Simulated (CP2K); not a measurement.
# CH2BF3 (SMILES BC(F)(F)F): PM6

Aim: the vertical electron affinity of CH2BF3 at PM6, from 2 runs. 

The results are computed with CP2K 2026.2.

5 further runs of the same task are left out: 1 that didn't finish, 4 set aside as unsound or not needed.

### 1 The system as given

The species is CH2BF3 (7 atoms), meant as a singlet with charge 0. As SMILES, `BC(F)(F)F`. The shape is that of a PBE0-D4/def2-TZVP optimisation.

Bond lengths: B1–C2 1.596 Å, C2–F3 1.340 Å, C2–F4 1.340 Å, C2–F5 1.356 Å, B1–H6 1.188 Å, B1–H7 1.188 Å. Angles: B1–C2–F3 114.9°, B1–C2–F4 114.9°, B1–C2–F5 105.4°, F3–C2–F4 106.7°, F3–C2–F5 107.2°, F4–C2–F5 107.2°, C2–B1–H6 118.3°, C2–B1–H7 118.3°, H6–B1–H7 123.2°.

### 2 Energy and forces at PM6

calc.inp

```
&GLOBAL
  PROJECT_NAME calc
  RUN_TYPE ENERGY_FORCE
  PRINT_LEVEL MEDIUM
&END GLOBAL

&FORCE_EVAL
  METHOD Quickstep
  &DFT
    &QS
      METHOD PM6
      EPS_DEFAULT 1.0E-10
      &SE
        &COULOMB
          CUTOFF [angstrom] 50
          RC_RANGE [angstrom] 0
        &END COULOMB
        &EXCHANGE
          CUTOFF [angstrom] 50
          RC_RANGE [angstrom] 0
        &END EXCHANGE
      &END SE
    &END QS
    &POISSON
      PERIODIC NONE
      POISSON_SOLVER ANALYTIC
    &END POISSON
    &SCF
      SCF_GUESS ATOMIC
      EPS_SCF 1.0E-07
      MAX_SCF 50
      &OT
        MINIMIZER DIIS
        PRECONDITIONER FULL_SINGLE_INVERSE
      &END OT
      &OUTER_SCF
        EPS_SCF 1.0E-07
        MAX_SCF 8
      &END OUTER_SCF
    &END SCF
    &PRINT
      &MOMENTS
        PERIODIC F
        REFERENCE COM
        MAX_MOMENT 1
      &END MOMENTS
      &MO_CUBES
        NLUMO 5
        NHOMO -1
        WRITE_CUBE F
      &END MO_CUBES
      &HIRSHFELD OFF
      &END HIRSHFELD
    &END PRINT
  &END DFT
  &SUBSYS
    &CELL
      ABC 14.9 14.7 15.2
      PERIODIC NONE
    &END CELL
    &COORD
      B     -0.646000     0.517900    -0.478700
      C      0.401500    -0.396900     0.305300
      F      0.019900    -0.762700     1.536900
      F      0.761000    -1.518100    -0.335100
      F      1.515900     0.364200     0.439400
      H     -1.356400     1.230500     0.153100
      H     -0.634600     0.497100    -1.666700
    &END COORD
    &TOPOLOGY
      &CENTER_COORDINATES
      &END CENTER_COORDINATES
    &END TOPOLOGY
  &END SUBSYS
  &PRINT
    &FORCES ON
    &END FORCES
  &END PRINT
&END FORCE_EVAL
```

Launch:

```sh
$ OMP_NUM_THREADS=1 cp2k.psmp calc.inp > calc.out
```

The log of the run:

```text
CP2K| version string:                                       CP2K version 2026.2
[...]
 GLOBAL| Method name                                                        CP2K
[...]
 GLOBAL| Run type                                                   ENERGY_FORCE
[...]
                             - Atoms:                                          7
[...]
                             - Spherical basis functions:                     22
[...]
 Number of electrons:                                                         30
[...]
     1 OT DIIS     0.80E-01    0.0     0.35888597       -55.5823652328 -5.56E+01
[...]
    19 OT DIIS     0.80E-01    0.0     0.00000007       -59.4675553889 -7.46E-13
  *** SCF run converged in    19 steps ***
  Core-core repulsion energy [eV]:                           2267.00380432866723
  Core Hamiltonian energy [eV]:                             -2685.90215282872259
  Two-electron integral energy [eV]:                        -2398.59225639399710
  Electronic energy [eV]:                                   -3885.19828102572092
  Total energy [eV]:                                        -1618.19447669705346
  Atomic reference energy [eV]:                              1611.97608801808406
  Heat of formation [kcal/mol]:                              -143.39946093022746
[...]
 SE_DIPOLE| Moment [Debye]          1.69333010      -1.27139396       1.18342002
 SE_DIPOLE| Derivative [a.u.]       0.00000000       0.00000000       0.00000000
 *** WARNING in qs_scf_post_se.F:140 :: Printing of MO cube files not ***
 *** implemented for Semi-Empirical method.                           ***
 ENERGY| Total FORCE_EVAL ( QS ) energy [hartree]            -59.467555388851622
 FORCES| Atomic forces [hartree/bohr]
 FORCES|   Atom     x               y               z               |f|
 FORCES|      1 -8.17063618E-03  7.70780604E-03 -6.40942696E-03   1.29325297E-02
 FORCES|      2 -4.17328193E-03  1.05717617E-02 -5.95561555E-03   1.28315153E-02
 FORCES|      3  1.04094005E-02 -1.95793358E-03 -5.60865289E-03   1.19852455E-02
 FORCES|      4  4.08807919E-03  4.51611594E-03  1.03593454E-02   1.20176425E-02
 FORCES|      5 -5.70877796E-03 -1.55832136E-02  4.02534694E-03   1.70771809E-02
 FORCES|      6  2.49384569E-03 -3.35467309E-03 -3.34977032E-05   4.18021769E-03
 FORCES|      7  1.06137066E-03 -1.89986345E-03  3.62250077E-03   4.22593193E-03
 FORCES| Sum     3.88578059E-16  1.66533454E-16  6.93889390E-18
 FORCES| Total atomic force                                       4.22817274E-16
[...]
```

Wall time 3.6 s (1 thread of AMD EPYC, shared host); peak memory 0.19 GiB.

### 3 The doublet anion

molecule.inp

```
&GLOBAL
    PROJECT_NAME molecule
    RUN_TYPE ENERGY_FORCE
    PRINT_LEVEL MEDIUM
&END GLOBAL

&FORCE_EVAL
    METHOD Quickstep
    &DFT
        CHARGE -1
        MULTIPLICITY 2
        UKS T
        &QS
            METHOD PM6
            EPS_DEFAULT 1.0E-10
            &SE
                &COULOMB
                    CUTOFF [angstrom] 50
                    RC_RANGE [angstrom] 0
                &END COULOMB
                &EXCHANGE
                    CUTOFF [angstrom] 50
                    RC_RANGE [angstrom] 0
                &END EXCHANGE
            &END SE
        &END QS
        &POISSON
            PERIODIC NONE
            POISSON_SOLVER ANALYTIC
        &END POISSON
        &SCF
            SCF_GUESS ATOMIC
            EPS_SCF 1.0E-07
            MAX_SCF 100
            &DIAGONALIZATION
                ALGORITHM STANDARD
            &END DIAGONALIZATION
            &MIXING
                METHOD DIRECT_P_MIXING
                ALPHA 0.4
            &END MIXING
        &END SCF
        &PRINT
            &MOMENTS
                PERIODIC F
                REFERENCE COM
                MAX_MOMENT 1
            &END MOMENTS
            &MO ON
                ENERGIES T
                OCCUPATION_NUMBERS T
                NDIGITS 6
                &EACH
                    QS_SCF 0
                &END EACH
                ADD_LAST NUMERIC
            &END MO
            &HIRSHFELD OFF
            &END HIRSHFELD
        &END PRINT
    &END DFT
    &SUBSYS
        &CELL
            ABC 14.9 14.7 15.2
            PERIODIC NONE
        &END CELL
        &COORD
            B     -0.646000     0.517900    -0.478700
            C      0.401500    -0.396900     0.305300
            F      0.019900    -0.762700     1.536900
            F      0.761000    -1.518100    -0.335100
            F      1.515900     0.364200     0.439400
            H     -1.356400     1.230500     0.153100
            H     -0.634600     0.497100    -1.666700
        &END COORD
        &TOPOLOGY
            &CENTER_COORDINATES
            &END CENTER_COORDINATES
        &END TOPOLOGY
    &END SUBSYS
    &PRINT
        &FORCES ON
        &END FORCES
    &END PRINT
&END FORCE_EVAL
```

Launch:

```sh
$ OMP_NUM_THREADS=1 cp2k.psmp -i molecule.inp -o molecule.out
```

The log of the run:

```text
CP2K| version string:                                       CP2K version 2026.2
[...]
 GLOBAL| Method name                                                        CP2K
[...]
 GLOBAL| Run type                                                   ENERGY_FORCE
[...]
                             - Atoms:                                          7
[...]
                             - Spherical basis functions:                     22
[...]
 Number of electrons:                                                         16
[...]
     1 P_Mix/Diag. 0.40E+00    0.0     0.38297428       -55.2435187433 -5.52E+01
[...]
    19 DIIS/Diag.  0.50E-07    0.0     0.00000010       -59.5308284322 -8.46E-13
  *** SCF run converged in    19 steps ***
  Core-core repulsion energy [eV]:                           2267.00380432866723
  Core Hamiltonian energy [eV]:                             -2722.53886607424010
  Two-electron integral energy [eV]:                        -2328.76232404447501
  Electronic energy [eV]:                                   -3886.92002809647784
  Total energy [eV]:                                        -1619.91622376781015
  Atomic reference energy [eV]:                              1611.97608801808406
  Heat of formation [kcal/mol]:                              -183.10389475561465
[...]
 SE_DIPOLE| Moment [Debye]         -3.00357603       2.63838865      -2.25433299
 SE_DIPOLE| Derivative [a.u.]       0.00000000       0.00000000       0.00000000
 ENERGY| Total FORCE_EVAL ( QS ) energy [hartree]            -59.530828432215557
 FORCES| Atomic forces [hartree/bohr]
 FORCES|   Atom     x               y               z               |f|
 FORCES|      1  3.34940618E-03 -9.91764906E-03  5.26662053E-03   1.17181729E-02
 FORCES|      2 -3.69286150E-02  4.23169987E-02 -3.17348586E-02   6.45100941E-02
 FORCES|      3  1.37281471E-02 -6.07267456E-03  1.47874387E-03   1.50839677E-02
 FORCES|      4  9.87956067E-03 -2.11672773E-03  1.12135740E-02   1.50940550E-02
 FORCES|      5  4.92239343E-03 -1.93872506E-02  9.76737881E-03   2.22597649E-02
 FORCES|      6  3.99757277E-03 -3.90794390E-03 -1.73327867E-03   5.85293675E-03
 FORCES|      7  1.05153481E-03 -9.14752839E-04  5.74182004E-03   5.90855275E-03
 FORCES| Sum    -1.99840144E-15 -6.66133815E-16  7.63278329E-17
 FORCES| Total atomic force                                       2.10788248E-15
[...]
```

It took 1.8 s on 1 thread of AMD EPYC, shared host; peak memory 0.18 GiB.

### 4 What came out

At PM6:

```
                                                 quantity            value
                             singlet CH2BF3: total energy     -59.46756 Eh
                            singlet CH2BF3: dipole moment           2.43 D
singlet CH2BF3: heat of formation at this unrelaxed shape  -143.4 kcal/mol
                 singlet CH2BF3: largest force on an atom       0.878 eV/Å
                              doublet anion: total energy     -59.53083 Eh
        doublet anion: HOMO energy (highest over α and β)         -2.07 eV
 doublet anion: heat of formation at this unrelaxed shape  -183.1 kcal/mol
                  doublet anion: largest force on an atom       3.317 eV/Å
        vertical electron affinity (to the doublet anion)         1.722 eV
```

In words: At fixed nuclei the extra electron is bound by 1.72 eV (40 kcal/mol). The largest force (singlet CH2BF3) is 0.88 eV/Å: the shape isn't a stationary point for this species at this level. A minimal valence basis can't be trusted even for the sign of an electron affinity.
